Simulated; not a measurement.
**Ir4SeS4: a short molecular-dynamics run**

What does Ir4SeS4 do over 20 steps of 1 fs at constant energy, with velocities drawn for 300 K? The cell is a defect cell of 9 atoms, taken as it stands, without a relaxation.

Method: DFT PBE, plane waves, PAW, scalar-relativistic, no spin polarisation.

## Step 1: The structure to begin with

The cell holds 9 atoms (Ir4S4Se): a = 6.474 Å, b = 3.741 Å, c = 6.929 Å, α = 105.70°, β = 62.13°, γ = 90.04°.

As a file:

```
CELL_PARAMETERS angstrom
5.60779 3.23513 0.00016
-1.87152 3.23902 -0.00065
3.74029 -0.00275 5.83280
ATOMIC_POSITIONS crystal
Ir 0.00539 0.01236 0.00350
Ir 0.52487 0.45565 0.94978
Ir 0.24220 0.77356 0.51920
Ir 0.77372 0.21947 0.48333
S 0.04642 0.63748 0.21812
S 0.52313 0.10886 0.23892
S 0.43013 0.89874 0.78885
S 0.95513 0.40906 0.76727
Se 0.80059 0.68728 0.70544
```

## Step 2: The run

input.yaml

```yaml
crystal:
  lattice:
    - [5.60779, 3.235125, 0.000165]
    - [-1.871515, 3.239024, -0.000648]
    - [3.740286, -0.002751, 5.832803]
  atoms:
    - { symbol: Ir, position: [0.005394, 0.01236, 0.003497] }
    - { symbol: Ir, position: [0.524873, 0.455651, 0.949779] }
    - { symbol: Ir, position: [0.2422, 0.773562, 0.519201] }
    - { symbol: Ir, position: [0.773723, 0.219466, 0.483325] }
    - { symbol: S, position: [0.046416, 0.637483, 0.218119] }
    - { symbol: S, position: [0.523126, 0.108856, 0.23892] }
    - { symbol: S, position: [0.430132, 0.898742, 0.788846] }
    - { symbol: S, position: [0.95513, 0.409063, 0.767273] }
    - { symbol: Se, position: [0.800589, 0.687276, 0.705444] }
kpoints:
  mp_grid: { grid: [3, 4, 3] }
magnetization:
  spin_polarized: false
scf:
  occupations: { method: fermi_dirac, width: 0.05 }
hamiltonian:
  pseudopotentials: { kind: paw }
  xc: pbe
basis:
  ecutwfc: 420
md:
  timestep: 1.0
  n_steps: 20
  ensemble: nve
  temperature: 300.0
  initial_velocities: maxwell_boltzmann
  seed: 136931
```

Run with:

```sh
dft run input.yaml --threads 2 --pin off --max-ram 2560MiB --backend cpu --events-out ev --progress --plain --runs-dir out
```

What it wrote (excerpt; [...] marks lines left out):

```text
Warning: md: disabling space-group detection — thermal motion breaks the input geometry's symmetry, so no spatial operation reduces the k-mesh or symmetrises the density; time reversal is kept, so that k and −k are solved as one point where they differ and the mesh holds both, and exact [...]
Warning: RAYON_NUM_THREADS=2 ignored (pool sized by the plan → 2); use --threads N
[...]
Pseudopotentials: kind: paw
Pseudopotential: Ir, paw, valence charge 17, recommended cutoff 420 eV (normal), Ir.paw
Pseudopotential: S, paw, valence charge 6, recommended cutoff 420 eV (normal), S.paw
Pseudopotential: Se, paw, valence charge 16, recommended cutoff 420 eV (normal), Se.paw
Functional definition: PBE
[...]
Crystal: 9 atoms, lattice volume = 141.251 Å³
Basis set: ecut = 420 eV, 2791 PW (Γ), exchange–correlation on 90×54×96 points (8 copies of the dense FFT grid, shifted against one another)
Bands: 65, of which v1, the nominal top of the filled ones, is band 54 counted from 1 (53 counted from 0)
Symmetry: 1 space group operations
k-points: 19 of 36 (time reversal used)
[...]
SCF iter   1: F=—  HF=-56804.944796 eV  |F-HF|=—  |Δ(HF+E_count)|=         —  Δρ=1.02e-2  dr2=1.71e-1  ethr=1.77e-3  ⟨swp⟩=6.2  Hψ=4807  notcnv=0
[...]
md step     0: t =     0.00 fs  T =   300.0 K  F+E_penalty+E_count = -56804.92358387 eV  E_kin = 0.310224 eV  conserved = -56804.61335987 eV  (9 SCF iters)
[...]
md step     6: t =     6.00 fs  T =  3527.8 K  F+E_penalty+E_count = -56808.27903076 eV  E_kin = 3.647990 eV  conserved = -56804.63104104 eV  (4 SCF iters)
[...]
md step     7: t =     7.00 fs  T =  4183.0 K  F+E_penalty+E_count = -56808.95717278 eV  E_kin = 4.325538 eV  conserved = -56804.63163448 eV  (4 SCF iters)
```

## Step 3: The output, continued

Output, continued (excerpt; [...] marks lines left out):

```text
SCF iter   1: F=—  HF=-56809.570020 eV  |F-HF|=—  |Δ(HF+E_count)|=         —  Δρ=4.06e-5  dr2=1.99e-6  ethr=1.70e-8  ⟨swp⟩=3.6  Hψ=3751  notcnv=0  defer=40
[...]
md step     8: t =     8.00 fs  T =  4775.8 K  F+E_penalty+E_count = -56809.57003111 eV  E_kin = 4.938524 eV  conserved = -56804.63150753 eV  (4 SCF iters)
[...]
md step    11: t =    11.00 fs  T =  6137.5 K  F+E_penalty+E_count = -56810.97701133 eV  E_kin = 6.346626 eV  conserved = -56804.63038526 eV  (4 SCF iters)
[...]
md step    14: t =    14.00 fs  T =  6870.4 K  F+E_penalty+E_count = -56811.73524831 eV  E_kin = 7.104555 eV  conserved = -56804.63069345 eV  (4 SCF iters)
[...]
md step    17: t =    17.00 fs  T =  6918.8 K  F+E_penalty+E_count = -56811.78581747 eV  E_kin = 7.154634 eV  conserved = -56804.63118332 eV  (4 SCF iters)
[...]
md step    20: t =    20.00 fs  T =  6274.0 K  F+E_penalty+E_count = -56811.11723269 eV  E_kin = 6.487794 eV  conserved = -56804.62943842 eV  (7 SCF iters)
SCF converged after 7 iterations
Free energy (F): -56811.117233 eV
[...]
E sigma→0 (E₀):  -56811.095713 eV
Entropy (-TS):   -0.043040 eV (-4.782 meV/atom)
Fermi energy:    16.353903 eV
[...]
--- Forces (eV/Å), atoms counted from 1 ---
  atom   1  Ir     3.09195313    -4.43285753     7.81601327
  atom   2  Ir    -0.62250283    -0.46450964     0.26024833
  atom   3  Ir     0.57266139     0.53449484    -2.03052280
  atom   4  Ir    -0.11934415    -1.84223582    -1.07608365
  atom   5  S      0.97530636     0.09787539     0.21639524
  atom   6  S     -0.16080560     0.07194312     0.02544107
  atom   7  S      2.33528660     1.11524796    -1.12961162
  atom   8  S     -6.31220404     4.47520858    -3.85340040
[...]
--- MD trajectory: 20 steps, t = 0.0 → 20.0 fs ---
  final state: T = 6274.0 K   F+E_penalty+E_count = -56811.11723269 eV   E_kin = 6.487794 eV
  conserved energy: peak-to-peak 1.827e-2 eV (2.031e-3 eV/atom) over 20.0 fs
```

It took 47 s on 2 threads of AMD EPYC 9R45 (Zen 5), shared host; peak memory 0.61 GiB.

## Step 4: What the atoms did

The trajectory, every 2 steps (energies from step 0); msd is the mean square displacement from the start, the centre of mass held:

```tsv
time (fs)	T (K)	potential energy change (meV/atom)	total energy change (meV/atom)	msd S (Å²)	msd Se (Å²)	msd Ir (Å²)
0.0	300	0.0	0.00	0.000	0.000	0.000
2.0	880	-67.1	-0.54	0.000	0.000	0.000
4.0	2118	-210.3	-1.45	0.002	0.001	0.000
6.0	3528	-372.8	-1.96	0.005	0.003	0.000
8.0	4776	-516.3	-2.02	0.014	0.007	0.000
10.0	5753	-628.4	-1.92	0.027	0.014	0.000
12.0	6453	-708.9	-1.89	0.047	0.025	0.000
14.0	6870	-756.9	-1.93	0.074	0.039	0.001
16.0	6983	-769.8	-1.97	0.107	0.057	0.001
18.0	6775	-745.9	-1.96	0.145	0.078	0.002
20.0	6274	-688.2	-1.79	0.187	0.104	0.002
```

time (fs), T (K) and a bar:
```
      0.0        300 
      1.0        480 #
      2.0        880 ###
      3.0       1447 #####
      4.0       2118 ########
      5.0       2828 ###########
      6.0       3528 ##############
      7.0       4183 #################
      8.0       4776 ####################
      9.0       5299 ######################
     10.0       5753 ########################
     11.0       6137 ##########################
     12.0       6453 ############################
     13.0       6698 #############################
     14.0       6870 #############################
     15.0       6966 ##############################
     16.0       6983 ##############################
     17.0       6919 ##############################
     18.0       6775 #############################
     19.0       6557 ############################
     20.0       6274 ###########################
```

## Step 5: Frames from the trajectory

Extended XYZ, with forces in eV/Å:

```xyz
9
Lattice="5.608 3.235 0.000 -1.872 3.239 -0.001 3.740 -0.003 5.833" Properties=species:S:1:pos:R:3:forces:R:3 pbc="T T T" time_fs=2.0 T=880 dE=-0.6042
Ir    0.023    0.059    0.019    0.850    0.124    0.961
Ir    5.643    3.169    5.541   -1.385   -3.550    4.627
Ir    1.853    3.287    3.027    0.800    1.097   -0.643
Ir    5.734    3.214    2.820   -1.673   -6.218   -5.976
S    -0.113    2.216    1.270    0.170    0.070   -0.472
S     3.622    2.046    1.403   -0.107    0.081    0.252
S     3.665    4.290    4.594   -4.932   -1.496    0.445
S     7.473    4.401    4.480   21.647   -2.778    4.727
Se    5.839    4.822    4.112  -15.369   12.671   -3.921
9
Lattice="5.608 3.235 0.000 -1.872 3.239 -0.001 3.740 -0.003 5.833" Properties=species:S:1:pos:R:3:forces:R:3 pbc="T T T" time_fs=5.0 T=2828 dE=-2.6303
Ir    0.028    0.061    0.017    0.722    0.097    1.164
Ir    5.641    3.165    5.545   -1.221   -3.052    3.925
Ir    1.853    3.286    3.025    0.699    1.136   -0.694
Ir    5.731    3.213    2.820   -1.503   -5.779   -5.452
S    -0.106    2.219    1.267    0.199    0.116   -0.448
S     3.620    2.048    1.418   -0.145    0.050    0.224
S     3.632    4.271    4.585   -4.310   -1.224    0.392
S     7.539    4.377    4.498   14.655   -1.373    3.268
Se    5.822    4.846    4.105   -9.096   10.031   -2.378
9
Lattice="5.608 3.235 0.000 -1.872 3.239 -0.001 3.740 -0.003 5.833" Properties=species:S:1:pos:R:3:forces:R:3 pbc="T T T" time_fs=8.0 T=4776 dE=-4.6464
Ir    0.033    0.064    0.015    0.540    0.009    1.509
Ir    5.640    3.160    5.551   -1.018   -2.382    3.012
Ir    1.854    3.285    3.022    0.581    1.127   -0.770
Ir    5.727    3.210    2.817   -1.231   -5.064   -4.619
S    -0.099    2.222    1.262    0.292    0.183   -0.405
S     3.618    2.051    1.434   -0.187    0.030    0.218
S     3.587    4.249    4.577   -3.463   -0.874    0.300
S     7.645    4.349    4.525    8.266   -0.028    1.879
Se    5.795    4.881    4.096   -3.779    6.999   -1.124
9
Lattice="5.608 3.235 0.000 -1.872 3.239 -0.001 3.740 -0.003 5.833" Properties=species:S:1:pos:R:3:forces:R:3 pbc="T T T" time_fs=10.0 T=5753 dE=-5.6560
Ir    0.036    0.066    0.014    0.464   -0.138    1.850
Ir    5.638    3.155    5.556   -0.907   -1.921    2.376
Ir    1.855    3.285    3.021    0.536    1.080   -0.826
Ir    5.724    3.206    2.814   -1.017   -4.498   -3.968
S    -0.094    2.224    1.258    0.397    0.223   -0.363
S     3.616    2.052    1.444   -0.206    0.036    0.216
S     3.551    4.233    4.572   -2.798   -0.620    0.203
S     7.729    4.330    4.545    5.362    0.531    1.218
Se    5.774    4.908    4.088   -1.832    5.307   -0.706
9
Lattice="5.608 3.235 0.000 -1.872 3.239 -0.001 3.740 -0.003 5.833" Properties=species:S:1:pos:R:3:forces:R:3 pbc="T T T" time_fs=12.0 T=6453 dE=-6.3798
Ir    0.040    0.067    0.014    0.525   -0.414    2.345
Ir    5.637    3.151    5.561   -0.827   -1.496    1.792
Ir    1.855    3.285    3.019    0.534    1.016   -0.901
Ir    5.721    3.202    2.810   -0.803   -3.913   -3.296
S    -0.089    2.227    1.254    0.523    0.235   -0.306
S     3.613    2.054    1.455   -0.208    0.044    0.201
S     3.512    4.216    4.568   -2.031   -0.353    0.060
S     7.819    4.312    4.568    3.086    0.949    0.617
Se    5.752    4.939    4.081   -0.798    3.932   -0.512
9
Lattice="5.608 3.235 0.000 -1.872 3.239 -0.001 3.740 -0.003 5.833" Properties=species:S:1:pos:R:3:forces:R:3 pbc="T T T" time_fs=15.0 T=6966 dE=-6.9110
Ir    0.046    0.069    0.014    1.055   -1.261    3.617
Ir    5.634    3.143    5.570   -0.732   -0.977    1.059
Ir    1.857    3.285    3.015    0.556    0.907   -1.136
Ir    5.717    3.194    2.803   -0.508   -3.071   -2.339
S    -0.079    2.231    1.247    0.705    0.197   -0.168
S     3.610    2.057    1.472   -0.183    0.044    0.156
S     3.449    4.191    4.561   -0.641    0.105   -0.262
S     7.961    4.287    4.602   -0.159    1.727   -0.543
Se    5.719    4.987    4.069   -0.093    2.327   -0.384
9
Lattice="5.608 3.235 0.000 -1.872 3.239 -0.001 3.740 -0.003 5.833" Properties=species:S:1:pos:R:3:forces:R:3 pbc="T T T" time_fs=18.0 T=6775 dE=-6.7134
Ir    0.052    0.071    0.016    2.154   -2.890    5.816
Ir    5.631    3.135    5.579   -0.657   -0.619    0.519
Ir    1.859    3.286    3.012    0.569    0.730   -1.598
Ir    5.711    3.185    2.795   -0.251   -2.301   -1.522
S    -0.067    2.236    1.240    0.869    0.136    0.048
S     3.605    2.060    1.489   -0.161    0.051    0.085
S     3.385    4.165    4.553    1.067    0.678   -0.740
S     8.103    4.267    4.635   -3.770    3.120   -2.312
Se    5.685    5.039    4.057    0.180    1.094   -0.297
9
Lattice="5.608 3.235 0.000 -1.872 3.239 -0.001 3.740 -0.003 5.833" Properties=species:S:1:pos:R:3:forces:R:3 pbc="T T T" time_fs=20.0 T=6274 dE=-6.1936
Ir    0.056    0.071    0.019    3.092   -4.433    7.816
Ir    5.629    3.130    5.585   -0.623   -0.465    0.260
Ir    1.860    3.287    3.009    0.573    0.534   -2.031
Ir    5.708    3.178    2.789   -0.119   -1.842   -1.076
S    -0.058    2.240    1.235    0.975    0.098    0.216
S     3.602    2.062    1.501   -0.161    0.072    0.025
S     3.344    4.149    4.547    2.335    1.115   -1.130
S     8.192    4.258    4.654   -6.312    4.475   -3.853
Se    5.663    5.074    4.049    0.240    0.445   -0.228
```

## Step 6: What came out

| quantity | value |
| --- | --- |
| length | 20 steps of 1 fs |
| temperature, first and last step | 300 and 6274 K |
| temperature, second half | mean 6581 K, from 5753 to 6983 K |
| potential energy, second half | -724 meV/atom from the start |
| largest change of the total energy | 2.03 meV/atom |
| mean square displacement, second half | S 0.097, Se 0.052, Ir 0.001 Å² |

What this shows: The temperature starts at 300 K and averages 6581 K in the second half, where it ranges from 5753 to 6983 K; the start was no minimum (force components up to 23.7 eV/Å), and the potential energy that it sheds (724 meV/atom) turns into motion. The total energy strays from its start by at most 2.03 meV/atom, 0.4 % of the mean kinetic energy, so a step of 1 fs is short enough over this time. The farthest move is 0.77 Å against a mean nearest distance of 2.3 Å: a large displacement, and the run is too short to tell whether atoms leave their places. 20 fs on 9 atoms is far too short and small for converged averages.
